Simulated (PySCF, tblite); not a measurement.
# C₅H₁₀GeO₂: geometry, infrared bands and NMR shifts

What infrared bands and NMR shifts should C₅H₁₀GeO₂ (`[GeH3][O][C@H]1C=COCC1`) show?

Programs: tblite 0.8.0 and PySCF 2.14.0, with density-fitted response routines of our own. Each step states its level of theory. These are calculated values for one molecule in the gas phase, unless marked as measured. Atoms count from 0, in the outputs and in this text.

### Step 1. The starting structure

18 atoms, charge 0, multiplicity 1; geometry from: force field or distance geometry start.

Bonds of the start (Å): Ge0–O1 1.82, O1–C2 1.41, C2–C3 1.52, C3–C4 1.34, C4–O5 1.40, O5–C6 1.43, C6–C7 1.53, C7–C2 1.54, Ge0–H8 1.55, Ge0–H9 1.54, Ge0–H10 1.55, C2–H11 1.11, C3–H12 1.08, C4–H13 1.08, C6–H14 1.11, C6–H15 1.11, C7–H16 1.11, C7–H17 1.12.

### Step 2. Geometry optimisation with GFN2-xTB

Job settings and geometry (Å):

```
{"job": {"kind": "relax", "xc": "GFN2-xTB", "basis": "xTB"}, "charge": 0, "multiplicity": 1}
Ge     2.713100    -0.465100    -0.781900
O      1.294500     0.669300    -0.923700
C      0.331000     0.323700     0.050700
C     -0.426400     1.591000     0.410100
C     -1.731500     1.560600     0.715800
O     -2.476500     0.377300     0.609900
C     -1.853300    -0.886700     0.388800
C     -0.635400    -0.727500    -0.523100
H      3.250400    -0.473200     0.673400
H      3.827900     0.017300    -1.725100
H      2.281700    -1.897300    -1.196700
H      0.763900    -0.057400     0.997900
H      0.116500     2.514400     0.527600
H     -2.226600     2.476400     0.994800
H     -1.531800    -1.302400     1.370300
H     -2.593300    -1.583100    -0.051000
H     -0.986500    -0.414800    -1.533600
H     -0.126500    -1.716200    -0.622500
```

The run is started by

```bash
OMP_NUM_THREADS=1 python probes_run.py task.json out
```

One launch serves the whole session: the jobs run in the order shown.

Standard output:

```text
step      E/eV     max force
  0    -703.26476    2.231
  1    -703.41452    1.177
  2    -703.51946    0.938
  3    -703.58763    0.754
  4    -703.62139    0.334
  5    -703.63494    0.368
  6    -703.65023    0.258
  7    -703.65827    0.214
  8    -703.66362    0.150
  9    -703.66750    0.167
 10    -703.67197    0.149
 11    -703.67650    0.192
 12    -703.68100    0.198
 13    -703.68593    0.237
 14    -703.69189    0.264
 15    -703.69814    0.248
 16    -703.70363    0.217
 17    -703.70744    0.133
 18    -703.71034    0.133
 19    -703.71363    0.184
 20    -703.71682    0.210
 21    -703.71934    0.152
 22    -703.72138    0.112
 23    -703.72335    0.134
 24    -703.72531    0.169
 25    -703.72695    0.132
 26    -703.72807    0.074
 27    -703.72894    0.085
 28    -703.72980    0.080
 29    -703.73063    0.069
 30    -703.73135    0.066
 31    -703.73200    0.062
 32    -703.73274    0.095
 33    -703.73366    0.109
 34    -703.73462    0.071
 35    -703.73543    0.054
 36    -703.73608    0.061
 37    -703.73670    0.075
 38    -703.73738    0.061
 39    -703.73813    0.063
 40    -703.73893    0.071
 41    -703.73984    0.083
 42    -703.74093    0.094
 43    -703.74221    0.090
 44    -703.74358    0.103
 45    -703.74486    0.084
 46    -703.74590    0.078
 47    -703.74668    0.058
 48    -703.74721    0.047
 49    -703.74757    0.042
 50    -703.74785    0.045
 51    -703.74805    0.029
 52    -703.74817    0.030
 53    -703.74826    0.025
 54    -703.74837    0.024
 55    -703.74849    0.026
 56    -703.74860    0.022
 57    -703.74868    0.023
 58    -703.74875    0.021
 59    -703.74883    0.021
 60    -703.74894    0.026
 61    -703.74904    0.021
 62    -703.74912    0.017
 63    -703.74918    0.017
 64    -703.74925    0.020
 65    -703.74934    0.019
 66    -703.74942    0.020
 67    -703.74952    0.024
 68    -703.74963    0.029
 69    -703.74979    0.036
 70    -703.74998    0.029
 71    -703.75015    0.032
 72    -703.75030    0.030
 73    -703.75044    0.034
 74    -703.75064    0.039
 75    -703.75089    0.049
 76    -703.75115    0.039
 77    -703.75135    0.032
 78    -703.75154    0.038
 79    -703.75178    0.051
 80    -703.75211    0.068
 81    -703.75244    0.056
 82    -703.75266    0.038
 83    -703.75280    0.038
 84    -703.75294    0.040
 85    -703.75317    0.064
 86    -703.75349    0.064
 87    -703.75396    0.059
 88    -703.75461    0.062
 89    -703.75517    0.064
 90    -703.75580    0.068
 91    -703.75645    0.068
 92    -703.75703    0.056
 93    -703.75769    0.070
 94    -703.75833    0.087
 95    -703.75892    0.062
 96    -703.75928    0.044
 97    -703.75951    0.036
 98    -703.75977    0.052
 99    -703.76013    0.064
100    -703.76047    0.053
101    -703.76075    0.048
102    -703.76098    0.038
103    -703.76125    0.035
104    -703.76148    0.037
105    -703.76166    0.035
106    -703.76182    0.026
107    -703.76196    0.024
108    -703.76209    0.024
109    -703.76219    0.026
110    -703.76228    0.025
111    -703.76236    0.017
112    -703.76243    0.018
113    -703.76247    0.013
114    -703.76250    0.013
115    -703.76252    0.011
116    -703.76254    0.009
```

Hardware: 1 thread of Arm Neoverse V2, shared host.

Relaxation path: (not every step is listed)

```csv
step,energy from step 0 (eV),largest force (eV/Å)
0,0.0000,2.2312
1,-0.1498,1.1769
2,-0.2547,0.9378
3,-0.3229,0.7543
4,-0.3566,0.3340
5,-0.3702,0.3684
6,-0.3855,0.2582
7,-0.3935,0.2143
8,-0.3989,0.1496
18,-0.4456,0.1326
28,-0.4650,0.0800
38,-0.4726,0.0613
48,-0.4824,0.0468
58,-0.4840,0.0214
68,-0.4849,0.0286
78,-0.4868,0.0375
88,-0.4898,0.0615
98,-0.4950,0.0524
108,-0.4973,0.0240
111,-0.4976,0.0168
112,-0.4977,0.0184
113,-0.4977,0.0134
114,-0.4977,0.0127
115,-0.4978,0.0112
116,-0.4978,0.0092
```

Distances of close pairs at the start and the end, largest changes first:

```csv
bond,before (Å),after (Å),change (Å)
Ge0–O1,1.822,1.740,-0.082
Ge0–H9,1.538,1.486,-0.052
Ge0–H10,1.552,1.505,-0.048
C4–O5,1.402,1.356,-0.047
Ge0–H8,1.551,1.506,-0.046
C7–H17,1.116,1.093,-0.024
C7–H16,1.115,1.092,-0.022
C2–C3,1.519,1.503,-0.016
```

The final coordinates are the input of the step that follows.

### Step 3. Harmonic vibrations with GFN2-xTB

Job settings and geometry (Å):

```
{"job": {"kind": "ir", "xc": "GFN2-xTB", "basis": "xTB"}, "charge": 0, "multiplicity": 1}
Ge     2.727006    -0.505608    -0.962589
O      1.506187     0.596399    -0.394476
C      0.359558     0.303754     0.374268
C     -0.463987     1.556843     0.483679
C     -1.788009     1.531199     0.411214
O     -2.559377     0.421169     0.308328
C     -1.867924    -0.808012     0.425645
C     -0.509751    -0.782670    -0.262982
H      3.345916    -1.248275     0.191936
H      3.658541     0.456895    -1.606200
H      2.153466    -1.496032    -1.939264
H      0.677520    -0.026503     1.378019
H      0.072518     2.485441     0.563470
H     -2.399728     2.421014     0.438024
H     -1.737235    -1.040362     1.492117
H     -2.522696    -1.560264    -0.020834
H     -0.634571    -0.539820    -1.320749
H     -0.026193    -1.758851    -0.177927
```

Standard output:

```text
mode    cm-1     km/mol
  1      37.0      0.59
  2      82.3      0.91
  3     124.5      2.49
  4     151.4      3.93
  5     245.2      0.56
  6     254.3      5.34
  7     364.4      7.22
  8     400.9     12.49
  9     505.0     17.37
 10     520.5     18.94
 11     570.3     93.09
 12     611.4     86.28
 13     630.4    104.94
 14     745.5    191.90
 15     760.5    136.01
 16     774.8     14.11
 17     798.7    160.74
 18     834.0    161.47
 19     867.9      2.68
 20     880.2      4.49
 21     921.6     45.03
 22     979.9      5.51
 23    1006.3     32.19
 24    1058.5     18.02
 25    1086.3     80.47
 26    1093.8     76.37
 27    1133.0     50.49
 28    1175.6     29.66
 29    1213.9     39.64
 30    1228.5      6.36
 31    1276.4     13.48
 32    1289.1     11.22
 33    1318.2     25.64
 34    1326.8     13.50
 35    1340.2      9.44
 36    1461.5      1.00
 37    1468.3      0.55
 38    1712.6    150.47
 39    1919.5    130.66
 40    1973.9    528.96
 41    2109.4    366.92
 42    2801.8     72.30
 43    2885.6     51.72
 44    2958.4     50.95
 45    2974.8     30.35
 46    2980.3     32.92
 47    3082.4     22.53
 48    3134.2     16.55
```

The strongest bands and the atoms that carry them (share of the mass-weighted mode):

```csv
cm⁻¹,km/mol,atoms
746,191.9,"C4 18 %, H8 11 %"
760,136.0,"H9 24 %, H12 18 %, H8 17 %, H10 12 %"
799,160.7,"H9 56 %, H10 23 %, H8 19 %"
834,161.5,"H10 51 %, H8 44 %"
1713,150.5,"C4 49 %, C3 45 %"
1920,130.7,"H8 55 %, H10 40 %"
1974,529.0,"H10 57 %, H8 42 %"
2109,366.9,H9 94 %
```

### Step 4. Nuclear shieldings: PBE0/pcSseg-1

The job, as its differences from that of step 3:

```diff
@@ -1,2 +1,2 @@
-{"job": {"kind": "ir", "xc": "GFN2-xTB", "basis": "xTB"}, "charge": 0, "multiplicity": 1}
+{"job": {"kind": "nmr", "xc": "PBE0", "basis": "pcSseg-1"}, "charge": 0, "multiplicity": 1}
 Ge     2.727006    -0.505608    -0.962589
```

Level: GIAO PBE0/pcSseg-1 NMR shielding, non-relativistic, gas phase.

Standard output:

```text
coarse grid: 68400 points
cycle   1  E = -2422.8889844576  dE =  5.934e-01  |g| = 1.177e+00  |ddm| = 3.930e+00
cycle   2  E = -2422.6228352241  dE =  2.661e-01  |g| = 1.651e+00  |ddm| = 1.980e+00
cycle   3  E = -2423.0368819553  dE = -4.140e-01  |g| = 2.976e-01  |ddm| = 1.536e+00
cycle   4  E = -2423.0519572676  dE = -1.508e-02  |g| = 8.012e-02  |ddm| = 2.694e-01
cycle   5  E = -2423.0527425877  dE = -7.853e-04  |g| = 2.479e-02  |ddm| = 7.513e-02
cycle   6  E = -2423.0528414598  dE = -9.887e-05  |g| = 9.983e-03  |ddm| = 2.554e-02
cycle   7  E = -2423.0528601743  dE = -1.871e-05  |g| = 1.729e-03  |ddm| = 8.731e-03
cycle   8  E = -2423.0528607600  dE = -5.857e-07  |g| = 6.881e-04  |ddm| = 1.888e-03
final grid: 145216 points
cycle   9  E = -2423.0529021936  dE =  9.399e-08  |g| = 1.043e-03  |ddm| = 2.482e-03
cycle  10  E = -2423.0529016888  dE =  5.048e-07  |g| = 1.759e-03  |ddm| = 2.300e-03
cycle  11  E = -2423.0529024563  dE = -7.675e-07  |g| = 1.863e-04  |ddm| = 1.525e-03
cycle  12  E = -2423.0529024627  dE = -6.441e-09  |g| = 1.550e-05  |ddm| = 1.400e-04
cycle  13  E = -2423.0529024627  dE = -4.411e-11  |g| = 6.642e-06  |ddm| = 1.834e-05
converged SCF energy = -2423.0529024627

GIAO shielding tensors (ppm)
atom      isotropic    diamagn.    paramagn.     s11        s22        s33       span
  0 Ge    1425.036    2756.286   -1331.250   1305.254   1325.900   1643.955    338.701
  1 O      305.961     403.705     -97.744    251.400    309.313    357.171    105.772
  2 C      116.640     243.719    -127.078     89.636     98.054    162.231     72.594
  3 C       74.570     257.025    -182.454    -20.029     96.525    147.215    167.244
  4 C       36.115     248.562    -212.447    -61.253     62.767    106.832    168.086
  5 O      224.371     394.479    -170.108    121.618    220.377    331.117    209.499
  6 C      121.046     246.000    -124.955     93.777    104.666    164.694     70.917
  7 C      151.697     253.000    -101.303    134.316    156.399    164.375     30.059
  8 H       26.837      28.890      -2.053     20.431     22.348     37.732     17.301
  9 H       27.130      28.770      -1.640     19.871     22.751     38.768     18.896
 10 H       26.730      29.258      -2.529     19.529     23.653     37.007     17.479
 11 H       27.074      31.876      -4.802     22.381     27.974     30.867      8.485
 12 H       26.651      32.029      -5.378     24.639     26.277     29.037      4.397
 13 H       25.311      28.480      -3.169     22.019     26.192     27.722      5.703
 14 H       27.705      30.039      -2.334     22.749     27.642     32.725      9.976
 15 H       27.421      28.811      -1.390     22.570     27.176     32.516      9.946
 16 H       29.889      33.163      -3.274     26.186     30.332     33.149      6.963
 17 H       29.957      33.258      -3.301     25.472     30.556     33.843      8.371
```

It took 52 s on 1 thread of Arm Neoverse V2, shared host; peak memory 0.91 GiB.

The references, computed at this level on geometries of the same kind, shield at (ppm): 1H TMS 31.72, 13C TMS 186.9, 17O H2O 336.1, 73Ge GeMe4 1331. Their shielding less the atom's gives the shift. The references are single molecules in the gas phase, so shifts against H2O, NH3, PH3, H3PO4 or CFCl3 are not on the usual liquid scales and can be off by tens of ppm. Atoms listed in one row are averaged.

```csv
atoms,environment,σ (ppm),δ (ppm)
C4,alkene carbon bearing oxygen,36.1,150.8
C3,β carbon of an enol-ether or enamine type C=C,74.6,112.4
C2,allylic sp3 CH bonded to O,116.6,70.3
C6,sp3 CH2 bonded to O,121.0,65.9
C7,sp3 CH2 in a ring,151.7,35.2
H13,hydrogen on an alkene carbon bearing oxygen,25.31,6.41
H12,hydrogen on a β carbon of an enol-ether or enamine type C=C,26.65,5.07
"H8, H9, H10",hydrogen on a germanium bonded to O,26.90,4.82
H11,hydrogen on an allylic sp3 CH bonded to O,27.07,4.64
H15,hydrogen on an sp3 CH2 bonded to O,27.42,4.30
H14,hydrogen on an sp3 CH2 bonded to O,27.71,4.01
H16,hydrogen on an sp3 CH2 in a ring,29.89,1.83
H17,hydrogen on an sp3 CH2 in a ring,29.96,1.76
Ge0,"germanium bonded to O, 3 H",1425,-94
O5,ether oxygen,224.4,111.7
O1,"oxygen bonded to C, Ge",306.0,30.1
```

Charges from the same density, by scheme (e):

```csv
atoms,Mulliken,IAO,Hirshfeld,ESP fit
Ge0,0.53,0.73,0.39,0.44
O1,-0.73,-0.62,-0.24,-0.55
C2,0.16,0.10,0.04,0.81
C3,-0.24,-0.26,-0.10,-0.72
C4,0.20,0.04,0.02,0.22
O5,-0.47,-0.34,-0.12,-0.38
C6,0.10,-0.06,0.01,0.18
C7,-0.30,-0.29,-0.09,-0.31
```

Mayer bond orders: Ge0–O1 0.83, O1–C2 0.86, C2–C3 1.01, C3–C4 1.81, C4–O5 1.04, O5–C6 0.89, C6–C7 1.05, C7–C2 1.02.

Ring of atoms C2, C3, C4, O5, C6, C7: NICS(0) -1.7, NICS(1) -2.1, NICS(1)zz 2.0 ppm (means of both faces).

The fields below are evaluated on a grid from the run's orbitals.

Frontier orbitals at PBE0/pcSseg-1, with the share of their density that lies nearest to each atom:

```csv
orbital,energy (eV),lies on
HOMO,-6.45,C3 34 %; O5 24 %; C4 19 %
LUMO,0.34,"Ge0 12 %; C4 12 %; H8, H9, H10 about 10 % each"
```

ELF in a plane through or near 9 of the atoms.

Values, 10 rows by 14 columns:
```
0.00 0.00 0.00 0.00 0.00 0.00 0.00 0.00 0.00 0.00 0.00 0.00 0.00 0.00
0.00 0.00 0.00 0.00 0.00 0.00 0.00 0.00 0.00 0.00 0.00 0.00 0.00 0.00
0.00 0.00 0.00 0.00 0.01 0.00 0.46 0.06 0.16 0.99 0.49 0.00 0.00 0.00
0.00 0.00 0.01 0.29 0.55 0.03 0.99 0.76 0.44 0.99 0.28 0.00 0.00 0.00
0.00 0.00 0.05 0.38 0.42 0.04 0.42 0.92 0.92 0.72 0.59 0.18 0.00 0.00
0.00 0.03 0.40 0.31 0.64 0.79 0.56 0.61 0.07 0.80 0.74 0.19 0.00 0.00
0.00 0.16 0.98 0.96 0.16 0.81 0.54 0.70 0.37 0.33 0.85 0.05 0.00 0.00
0.00 0.00 0.27 0.48 0.00 0.25 0.01 0.99 0.88 0.17 0.97 0.21 0.00 0.00
0.00 0.00 0.00 0.00 0.00 0.00 0.01 0.83 0.48 0.00 0.00 0.00 0.00 0.00
0.00 0.00 0.00 0.00 0.00 0.00 0.00 0.00 0.00 0.00 0.00 0.00 0.00 0.00
```
The map spans 12.8 Å across and 10.2 Å up, centred on the molecule. Atoms in the plane (x, y in Å): Ge0 (-2.9, -0.1), O1 (-1.4, -0.9), C3 (0.9, -1.4), C4 (2.1, -1.1), O5 (2.6, 0.2), C6 (1.7, 1.2), C7 (0.3, 0.9), H15 (2.1, 2.1), H17 (-0.4, 1.7).

On the surface of density 0.002 e/bohr³ the electrostatic potential runs from -1.35 V near O1 to 1.15 V near H8.

### Step 5. Results

```
                                                              quantity                                               value
                             strongest single infrared mode (GFN2-xTB)                               1974 cm⁻¹, 529 km/mol
                                          zero-point energy (GFN2-xTB)                                       84.4 kcal/mol
                                13C shifts against TMS (PBE0/pcSseg-1)                  150.8, 112.4, 70.3, 65.9, 35.2 ppm
1H shifts against TMS (PBE0/pcSseg-1, means over atoms taken as alike)  6.41, 5.07, 4.82, 4.64, 4.30, 4.01, 1.83, 1.76 ppm
                             73Ge shifts against GeMe4 (PBE0/pcSseg-1)                                             -94 ppm
                                17O shifts against H2O (PBE0/pcSseg-1)                                     111.7, 30.1 ppm
                                 surface potential, least and greatest                                  -1.35 V and 1.15 V
```

Relaxing lowered the energy by 0.498 eV in 116 steps; the close pair that moved most is Ge0–O1, from 1.822 to 1.740 Å. All 48 modes are real, so the xTB geometry is a minimum. The strongest single mode, at 1974 cm⁻¹, moves mainly H10 and H8. Unscaled tight-binding wavenumbers are off by several per cent, some by more. Its intensities can rank the bands wrongly. C4 (alkene carbon bearing oxygen) lies farthest downfield among carbon, at 150.8 ppm; an sp2 carbon further deshielded by the attached heteroatom. H13 (hydrogen on an alkene carbon bearing oxygen) lies farthest downfield among hydrogen, at 6.41 ppm; attached to an sp2 carbon and in the plane of the double bond. At PBE0/pcSseg-1: The widest tensor belongs to Ge0: span 339 ppm, with a paramagnetic part of -1331 ppm. Spin-orbit coupling is left out, which matters for shieldings and couplings at and beside the heavy atoms.
